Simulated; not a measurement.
**Monolayer HfO2 (1T type, a generated structure) with one O vacancy in a 3 × 3 cell: simulated STM**

Aim: relax monolayer HfO2 (1T type, a generated structure) with one O vacancy in a 3 × 3 cell, then simulate its STM images at several biases.

Method: DFT PBE+D3(BJ), scalar-relativistic, plane waves, PAW.

**1. Starting point**

Symmetry: P-3m1, No. 164, trigonal system. Conventional cell: a = 3.243 Å, b = 3.243 Å, c = 19.750 Å, α = 90.00°, β = 90.00°, γ = 120.00°. Hf (site symmetry -3m) has 6 O at 2.32 Å as nearest neighbours. O (site symmetry 3m) is surrounded by 3 Hf at 2.32 Å.

As a file:

```cif
data_structure
_symmetry_space_group_name_H-M 'P-3m1'
_symmetry_Int_Tables_number 164
_cell_length_a 3.2426
_cell_length_b 3.2426
_cell_length_c 19.7502
_cell_angle_alpha 90.000
_cell_angle_beta 90.000
_cell_angle_gamma 120.000
_cell_volume 179.84
loop_
_atom_site_label
_atom_site_type_symbol
_atom_site_symmetry_multiplicity
_atom_site_Wyckoff_symbol
_atom_site_fract_x
_atom_site_fract_y
_atom_site_fract_z
_atom_site_occupancy
Hf1 Hf 1 b 0.00000 0.00000 0.50000 1
O1 O 2 d 0.33333 0.66667 0.56963 1
```

Free-standing sheet.

**2. Relaxing the sheet and its cell in the plane**

input.yaml

```yaml
crystal:
  lattice:
    - [3.24258, 0.0, 0.0]
    - [-1.62129, 2.80815665, 0.0]
    - [0.0, 0.0, 19.7502301011]
  atoms:
    - { symbol: Hf, position: [0.0, 0.0, 0.5] }
    - { symbol: O, position: [0.33333333, 0.66666667, 0.5696252673] }
    - { symbol: O, position: [0.66666667, 0.33333333, 0.4303747327] }
basis:
  ecutwfc: 420.0
  fft_grid_basis: typed
kpoints:
  mp_grid: { grid: [12, 12, 1] }
hamiltonian:
  xc: pbe
  dispersion: d3bj
  pseudopotentials: { kind: paw }
scf:
  occupations: { method: gaussian, width: 0.05 }
output:
  forces: true
  eigenvalues: true
  stress: true
efield:
  axis: 3
  dipole_correction: true
  ramp_width: 0.04
relax:
  adjacent_minimum: "off"
  f_tol: 0.02
  max_steps: 60
  cell: { fix: [c, alpha, beta], stress_tol: 0.05 }
```

Launch:

```console
$ dft run input.yaml --threads 4 --pin off --max-ram 8847MiB --backend cpu --events-out ev --progress --plain --runs-dir out
```

Standard output:

```text
Warning: RAYON_NUM_THREADS=4 ignored (pool sized by the plan → 4); use --threads N
Engine: dft, x86_64-unknown-linux-gnu
Pseudopotentials: kind: paw
Pseudopotential: Hf, paw, valence charge 26, recommended cutoff 420 eV (normal), Hf.paw
Pseudopotential: O, paw, valence charge 6, recommended cutoff 420 eV (normal), O.paw
Functional definition: PBE
  parameter kappa = 0.804
  parameter beta = 0.06672455060314922
  exchange = pbe_x(kappa = kappa, mu = beta*pi^2/3)
  correlation = pbe_c(beta = beta)
Crystal: 3 atoms, lattice volume = 179.839 Å³
Basis set: ecut = 420 eV, 3619 PW (Γ), exchange–correlation on 48×48×270 points (8 copies of the dense FFT grid, shifted against one another)
Bands: 23, of which v1, the nominal top of the filled ones, is band 19 counted from 1 (18 counted from 0)
Symmetry: 6 space group operations
k-points: 19 of 144 (time reversal used)
Non-local potential: Hf, projectors of the file, l = 0: 3, l = 1: 2, l = 2: 2, l = 3: 3
Non-local potential: O, projectors of the file, l = 0: 2, l = 1: 2, l = 2: 1
PAW form: soft (Blöchl's): semilocal exchange-correlation on the pseudo side does not see the compensation charge
PAW one-centre angular grid: Hf, 590 points (default); XC on 64 Gauss nodes
PAW one-centre angular grid: O, 110 points (default); XC on 64 Gauss nodes
Initial density: superposition of atomic densities (neutral atoms: chi_scale 0, normalization atom), corrected by the library's trained network
Initial wavefunctions: pseudopotential atomic-orbital guess
Functional: x = pbe(κ = 0.804, μ = 0.2195149727645171), c = pbe(β = 0.06672455060314922)
SCF iter   1: F=—  HF=-16858.989864 eV  |F-HF|=—  |Δ(HF+E_count)|=         —  Δρ=2.72e-3  dr2=1.89e-2  ethr=1.77e-3  p=0.000 e·Å  D=2.23e-13 V/Å  ΔV_dip=-0.00 eV  dr2_dipole=2.64e-8  V_vac-E_F(+/−)=7.51/7.51 eV  ⟨swp⟩=7.3  Hψ=2164  notcnv=0
efield: sawtooth ramp at fractional position 0.9800 (placed from the atoms, in the widest stretch of the axis that holds none; the zero of the levels goes with the place), width 0.0400; the density the first Hamiltonian is built on has a dipole p = 0.000 e·Å; the dipole correction subtracts the counter field D = 2.23e-13 V/Å, which shifts the + side's vacuum level by -0.00 eV against the − side's; the planar-averaged density in the ramp window peaks in size at 5.9e-6 e/Å³
preconditioner: auto → none  [insulator: Δε(μ)=2.417 eV  Ē_g=16.690 eV  σ=0.050 eV  W_gap=1.00  n_scr=12 (ndim 8)  ℏωp=16.6 eV  f_vac=0.737  D(μ)=0.00/eV (n_scr^D=0)  ε∞_Penn≈2.0]
SCF iter   2: F=—  HF=-16858.994284 eV  |F-HF|=—  |Δ(HF+E_count)|=   4.42e-3  Δρ=3.91e-3  dr2=3.63e-2  ethr=4.97e-5  p=-0.000 e·Å  D=-1.15e-4 V/Å  ΔV_dip=0.00 eV  dr2_dipole=5.40e-7  V_vac-E_F(+/−)=7.54/7.54 eV  ⟨swp⟩=2.1  Hψ=947  notcnv=0
SCF iter   3: F=—  HF=-16858.988324 eV  |F-HF|=—  |Δ(HF+E_count)|=   5.96e-3  Δρ=8.59e-4  dr2=1.48e-3  ethr=4.97e-5  p=0.000 e·Å  D=1.14e-4 V/Å  ΔV_dip=-0.00 eV  dr2_dipole=5.77e-7  V_vac-E_F(+/−)=7.59/7.59 eV  ⟨swp⟩=2.0  Hψ=782  notcnv=0
SCF iter   4: F=—  HF=-16858.988743 eV  |F-HF|=—  |Δ(HF+E_count)|=   4.19e-4  Δρ=2.17e-4  dr2=1.27e-4  ethr=3.89e-6  p=-0.001 e·Å  D=-5.61e-4 V/Å  ΔV_dip=0.01 eV  dr2_dipole=1.41e-5  V_vac-E_F(+/−)=7.65/7.64 eV  ⟨swp⟩=2.9  Hψ=803  notcnv=0
SCF iter   5: F=—  HF=-16858.988966 eV  |F-HF|=—  |Δ(HF+E_count)|=   2.23e-4  Δρ=4.66e-4  dr2=8.72e-4  ethr=3.35e-7  p=0.002 e·Å  D=1.68e-3 V/Å  ΔV_dip=-0.03 eV  dr2_dipole=1.27e-4  V_vac-E_F(+/−)=7.64/7.68 eV  ⟨swp⟩=3.0  Hψ=803  notcnv=0
SCF iter   6: F=—  HF=-16858.988886 eV  |F-HF|=—  |Δ(HF+E_count)|=   7.96e-5  Δρ=5.22e-5  dr2=6.48e-6  ethr=3.35e-7  p=-0.000 e·Å  D=-1.18e-4 V/Å  ΔV_dip=0.00 eV  dr2_dipole=6.72e-7  V_vac-E_F(+/−)=7.67/7.67 eV  ⟨swp⟩=2.1  Hψ=699  notcnv=0
SCF iter   7: F=—  HF=-16858.988827 eV  |F-HF|=—  |Δ(HF+E_count)|=   5.93e-5  Δρ=1.01e-5  dr2=1.45e-7  ethr=1.71e-8  p=-0.000 e·Å  D=-1.37e-5 V/Å  ΔV_dip=0.00 eV  dr2_dipole=4.87e-9  V_vac-E_F(+/−)=7.67/7.67 eV  ⟨swp⟩=2.0  Hψ=689  notcnv=0
SCF iter   8: F=-16858.988827 eV  HF=-16858.988827 eV  |F-HF|=1.82e-11  |Δ(HF+E_count)|=   2.71e-7  Δρ=2.10e-6  dr2=5.64e-9  ethr=2.63e-10  p=0.000 e·Å  D=4.56e-6 V/Å  ΔV_dip=-0.00 eV  dr2_dipole=2.11e-10  V_vac-E_F(+/−)=7.67/7.67 eV  ⟨swp⟩=7.7  Hψ=2353  notcnv=0
SCF 1 converged in 8 iterations: F = -16858.988827 eV  dr2 = 5.64e-9
relax step   1: F+E_penalty+E_count = -16858.98882742 eV  Δ(F+E_penalty+E_count) = +0.000e0 eV  max|allowed force component| = 5.183e0 eV/Å  Δτ_max = 0.0000 Å  P = -7.075 GPa  Ω = 179.839 Å³  fix = [c, alpha, beta]  reactions: c -12.694 GPa  (8 SCF iters, dr2 threshold 1.00e-7 eV, accepted)
[... 17 lines left out ...]
relax step   2: F+E_penalty+E_count = -16860.66254471 eV  Δ(F+E_penalty+E_count) = -1.674e0 eV  max|allowed force component| = 3.089e0 eV/Å  Δτ_max = 0.1950 Å  P = -4.166 GPa  Ω = 178.609 Å³  energy of the carried Pulay correction = +1.096e-3 eV  fix = [c, alpha, beta]  reactions: c -6.550 GPa  (9 SCF iters, dr2 threshold 3.00e-7 eV, accepted)
[... 19 lines left out ...]
relax step   3: F+E_penalty+E_count = -16861.30101981 eV  Δ(F+E_penalty+E_count) = -6.385e-1 eV  max|allowed force component| = 1.248e-1 eV/Å  Δτ_max = 0.1950 Å  P = +1.084 GPa  Ω = 175.435 Å³  energy of the carried Pulay correction = +3.960e-3 eV  fix = [c, alpha, beta]  reactions: c +0.232 GPa  (11 SCF iters, dr2 threshold 3.00e-7 eV, accepted)
[... 12 lines left out ...]
relax step   4: F+E_penalty+E_count = -16861.31335323 eV  Δ(F+E_penalty+E_count) = -1.233e-2 eV  max|allowed force component| = 8.111e-2 eV/Å  Δτ_max = 0.0116 Å  P = -0.341 GPa  Ω = 180.899 Å³  energy of the carried Pulay correction = -9.383e-4 eV  fix = [c, alpha, beta]  reactions: c -0.161 GPa  (7 SCF iters, dr2 threshold 3.00e-7 eV, accepted)
[... 11 lines left out ...]
relax step   5: F+E_penalty+E_count = -16861.31580469 eV  Δ(F+E_penalty+E_count) = -2.451e-3 eV  max|allowed force component| = 4.642e-4 eV/Å  Δτ_max = 0.0002 Å  P = -0.014 GPa  Ω = 179.830 Å³  energy of the carried Pulay correction = +8.460e-6 eV  fix = [c, alpha, beta]  reactions: c -0.016 GPa  (6 SCF iters, dr2 threshold 3.00e-7 eV, accepted)
[... 12 lines left out ...]
relax step   6: F+E_penalty+E_count = -16861.31580470 eV  Δ(F+E_penalty+E_count) = -1.465e-8 eV  max|allowed force component| = 5.147e-4 eV/Å  Δτ_max = 0.0000 Å  P = +0.002 GPa  Ω = 179.830 Å³  fix = [c, alpha, beta]  reactions: c -0.003 GPa  stress off target by 3.96e-3 GPa on what of the cell is left free  SCF on the basis re-selected at this cell (its energy is not comparable with the rows above)  (6 SCF iters)
basis re-selected at this cell: Δ(F+E_penalty+E_count) = -1.465e-8 eV, ΔP = +0.015 GPa vs the last step (what re-selecting the basis moved, of the pressure what is left beyond the Pulay correction that the steps carried, after the strain that the cell walked since its last selection, with what the two solves' SCF thresholds leave and, on support functions, any second-order correction that the steps lacked; it is no measure of the basis error at this ecutwfc). This SCF's stress stands 3.96e-3 GPa from its target on what of the cell is left free (relax.cell.stress_tol is 5.00e-2 GPa) and its largest allowed force component is 5.15e-4 eV/Å (relax.f_tol is 2.00e-2 eV/Å): within both
SCF converged after 6 iterations
Free energy (F): -16861.315805 eV
Harris-Foulkes:  -16861.315805 eV  (|F-HF|=0.00e0)
Internal energy: -16861.315805 eV  (E = F + TS)
E sigma→0 (E₀):  -16861.315805 eV
Fermi energy:    -1.284243 eV
Dipole field:    D = 0.000013 V/Å  (p = 0.000013 e·Å, saw-weighted, corrected)
Work function:   Φ+ = 5.4415 eV   Φ− = 5.4419 eV
Levels:          The Fermi level and band energies are counted from a zero that moves with the ramp; work functions are not
--- Per-component energies (eV) ---
  E_band       = -659.364300
  E_kinetic    = 770.138083
  E_local      = -41850.018806  (includes V_loc(G=0)·N_el)
  E_nonlocal   = -1147.055476
  E_hartree    = 20333.947843
  E_xc         = -447.072242
  E_vxc        = -453.720192  (∫ρ·V_xc dr)
  E_paw        = -7243.288937  (= ΣΔE_a)
  E_vpaw       = 1353.391548  (= ΣTr[D̂ρ^β])
  E_aug_tail   = 0.004922  (compensation charges beyond the density's cutoff)
  E_efield     = 0.000000  (sawtooth field / dipole correction)
  E_vefield    = -0.000000  (∫n·V_field dr)
  E_ewald      = 12722.350174
  E_disp       = -0.321367  (pairwise vdW)
  E_smearing   = -0.000000  (= −TS)
  E_closure    = -0.000000  (closes the sum)
  Σ components = -16861.315805   (vs F -16861.315805, Δ=0.00e0)
--- Forces (eV/Å), atoms counted from 1 ---
  atom   1  Hf     0.00000000    -0.00000000    -0.00040033
  atom   2  O      0.00000000    -0.00000000    -0.00011393
  atom   3  O      0.00000000     0.00000000     0.00051495
  max |Σ_I F_I| component: 6.91e-7 eV/Å
--- Stress (GPa, compression-positive) ---
        0.003961       0.000000       0.000000
        0.000000       0.003961      -0.000000
        0.000000      -0.000000      -0.003033
  P = ⅓ Tr σ = 0.0016 GPa (0.016 kbar)
--- Band table (eV; the first three rows and the last of 19) ---
  k-point 0: bands = ["-63.7889", "-32.6909", "-32.2247", "-32.2247", "-20.7856", "-19.0759", "-13.6440", "-13.6440", "-13.6425", "-13.6055", "-13.6055", "-13.5214", "-13.4741", "-7.2717", "-7.2717", "-6.9375", "-4.2980", "-3.9154", "-3.9154", "1.4467", "1.4467", "1.8202", "3.6228"]
  k-point 1: bands = ["-63.7865", "-32.6795", "-32.2832", "-32.2349", "-20.6776", "-19.1349", "-13.6412", "-13.6409", "-13.6405", "-13.6085", "-13.6060", "-13.5266", "-13.4833", "-7.2395", "-7.1845", "-6.8552", "-4.2696", "-4.1391", "-4.0175", "1.4360", "1.6123", "2.0343", "3.6885"]
  k-point 2: bands = ["-63.7799", "-32.6486", "-32.4379", "-32.2626", "-20.3928", "-19.2846", "-13.6373", "-13.6324", "-13.6301", "-13.6159", "-13.6073", "-13.5397", "-13.5059", "-7.1485", "-6.9503", "-6.6473", "-4.8787", "-4.2602", "-3.9496", "1.3738", "2.0343", "2.4664", "3.8319"]
  k-point 18: bands = ["-63.7481", "-32.7665", "-32.7665", "-32.4926", "-19.4914", "-19.4912", "-13.6399", "-13.6326", "-13.6326", "-13.6023", "-13.5649", "-13.5585", "-13.5585", "-6.6006", "-6.5566", "-6.5565", "-4.8022", "-4.8022", "-4.3643", "1.3830", "2.7086", "2.7087", "6.3359"]
--- Relaxed structure (5 steps of the walk, 5 accepted, 1 SCFs on fresh bases) ---
  F+E_penalty+E_count = -16861.31580470 eV   max|allowed force component| = 5.147e-4 eV/Å   (the final SCF, on the basis selected at the relaxed cell)
  cell:  # Å, volume = 179.8296 Å³
    - [3.242494128504841, -5.900677099322041e-34, -7.083098825502415e-130]
    - [-1.6212470642524206, 2.8080822869070765, -1.667883472747211e-130]
    - [-4.314244574605368e-129, -3.663880293685044e-129, 19.7502301011]
  atoms:
    - { symbol: Hf, position: [7.738834961922432e-36, -7.620380291039374e-36, 0.5000004885445088] }
    - { symbol: O, position: [0.3333333333333333, 0.6666666666666666, 0.549281247398943] }
    - { symbol: O, position: [0.6666666666666666, 0.3333333333333333, 0.45071826405654825] }
```

Wall time 15 s (4 threads of Intel Xeon Platinum 8488C (Sapphire Rapids), shared host); peak memory 0.55 GiB.

The steps of the relaxation:

```csv
step,E - E(step 1) (eV/cell),largest force component (eV/Å)
1,0.0000,5.1826
2,-1.6737,3.0887
3,-2.3122,0.1248
4,-2.3245,0.0811
5,-2.3270,0.0005
6,-2.3270,0.0005
```

Step 1 is the start. Step 6 repeats the geometry before it on a plane-wave basis chosen anew for that cell, so its energy need not be comparable with the rows above.

A dipole layer in the vacuum cancels the field that periodic copies would set up if the slab's two faces differ.

Read from this run: gap on the mesh 4.84 eV.

**3. The cell for the images**

O vacancy before relaxation. Its planes from the bottom up:

```
plane  atoms per cell  height over the lowest (Å)
    1              O9                        0.00
    2             Hf9                        0.97
    3              O8                        1.95
```

(Part 1 of 3 ends here.)
